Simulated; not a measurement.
# Sn4Pd: the cost of one run

Computed with an electronic-structure code (DFT PBE, scalar-relativistic, plane waves, PAW, unless a step's input says otherwise).

## Step 1: The structure to begin with

It takes space group Aea2 (No. 41, orthorhombic). Conventional cell: a = 6.389 Å, b = 6.441 Å, c = 11.446 Å, α = 90.00°, β = 90.00°, γ = 90.00°. Around Sn (site symmetry 1) lie 2 Pd at 2.81 Å and 7 Sn at 3.01 to 3.38 Å. Sn (site symmetry 1) has 2 Pd at 2.75 to 2.79 Å and 2 Sn at 3.01 to 3.05 Å as nearest neighbours. Pd (site symmetry 2) is surrounded by 8 Sn at 2.75 to 2.81 Å.

Structure file:

```cif
data_structure
_symmetry_space_group_name_H-M 'Aea2'
_symmetry_Int_Tables_number 41
_cell_length_a 6.3888
_cell_length_b 6.4415
_cell_length_c 11.4462
_cell_angle_alpha 90.000
_cell_angle_beta 90.000
_cell_angle_gamma 90.000
_cell_volume 471.05
loop_
_atom_site_label
_atom_site_type_symbol
_atom_site_symmetry_multiplicity
_atom_site_Wyckoff_symbol
_atom_site_fract_x
_atom_site_fract_y
_atom_site_fract_z
_atom_site_occupancy
Sn1 Sn 8 b 0.17020 0.32810 0.13110 1
Sn2 Sn 8 b 0.33030 0.66620 0.37760 1
Pd1 Pd 4 a 0.00000 0.00000 0.00000 1
```

## Step 2: The listed cell

The input, input.yaml:

```yaml
crystal:
  lattice:
    - [6.3888, 0.0, 0.0]
    - [0.0, 3.22075, 5.7231]
    - [0.0, -3.22075, 5.7231]
  atoms:
    - { symbol: Sn, position: [0.1702, 0.4592, 0.803] }
    - { symbol: Sn, position: [0.8298, 0.803, 0.4592] }
    - { symbol: Sn, position: [0.3298, 0.9592, 0.303] }
    - { symbol: Sn, position: [0.6702, 0.303, 0.9592] }
    - { symbol: Sn, position: [0.3303, 0.0438, 0.7114] }
    - { symbol: Sn, position: [0.6697, 0.7114, 0.0438] }
    - { symbol: Sn, position: [0.1697, 0.5438, 0.2114] }
    - { symbol: Sn, position: [0.8303, 0.2114, 0.5438] }
    - { symbol: Pd, position: [0.0, 0.0, 0.0] }
    - { symbol: Pd, position: [0.5, 0.5, 0.5] }
basis:
  ecutwfc: 420
  ecutrho_ratio: 4
kpoints:
  mp_grid: { grid: [6, 6, 6] }
hamiltonian:
  xc: pbe
scf:
  occupations: { method: gaussian, width: 0.05 }
output:
  forces: true
  stress: true
  eigenvalues: true
relax:
  f_tol: 0.01
  max_steps: 40
  cell: { stress_tol: 0.1, fix: [volume] }
```

Run with:

```sh
$ dft run input.yaml --threads 4 --pin off --max-ram 10240MiB --backend cpu --events-out ev --progress --plain --runs-dir out
```

What time and memory should one allow on 4 threads of Arm Neoverse V2, shared host?

About 2.7 min, with a peak of 1.2 GiB.
